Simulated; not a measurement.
# HfHCl2OF: a reaction over two bond lengths

The runs use an electronic-structure code; RKS B3LYP-D4/def2-SVP.

**1. Reference: HfHCl₂OF by itself**

File input.yaml:

```yaml
crystal:
  periodic: [false, false, false]
  atoms:
    - { symbol: Hf, position_ang: [-0.480192, 0.058702, 0.318456] }
    - { symbol: F, position_ang: [0.759339, -1.66496, -1.081987] }
    - { symbol: O, position_ang: [1.088671, 0.621899, -0.446021] }
    - { symbol: H, position_ang: [1.194776, -0.546428, -0.941285] }
    - { symbol: Cl, position_ang: [-2.264525, 1.350049, -0.51095] }
    - { symbol: Cl, position_ang: [-0.298169, 0.180738, 2.661786] }
basis:
  gaussian: { orbitals: def2-SVP }
hamiltonian:
  xc: { name: B3LYP }
  dispersion: d4
output:
  forces: true
relax:
  f_tol: 0.02
  max_steps: 120
  constraints: [{ distance: [1, 3] }, { distance: [0, 1] }, { distance: [2, 3] }]
  escape_saddle: false
```

The run is started by

```sh
$ dft run input.yaml --threads 1 --pin off --max-ram 2560MiB --backend cpu --events-out ev --progress --plain --runs-dir out
```

Q: Estimate wall time and peak memory on 1 thread of Arm Neoverse V2, shared host.

About 23 s, with a peak of 0.23 GiB.
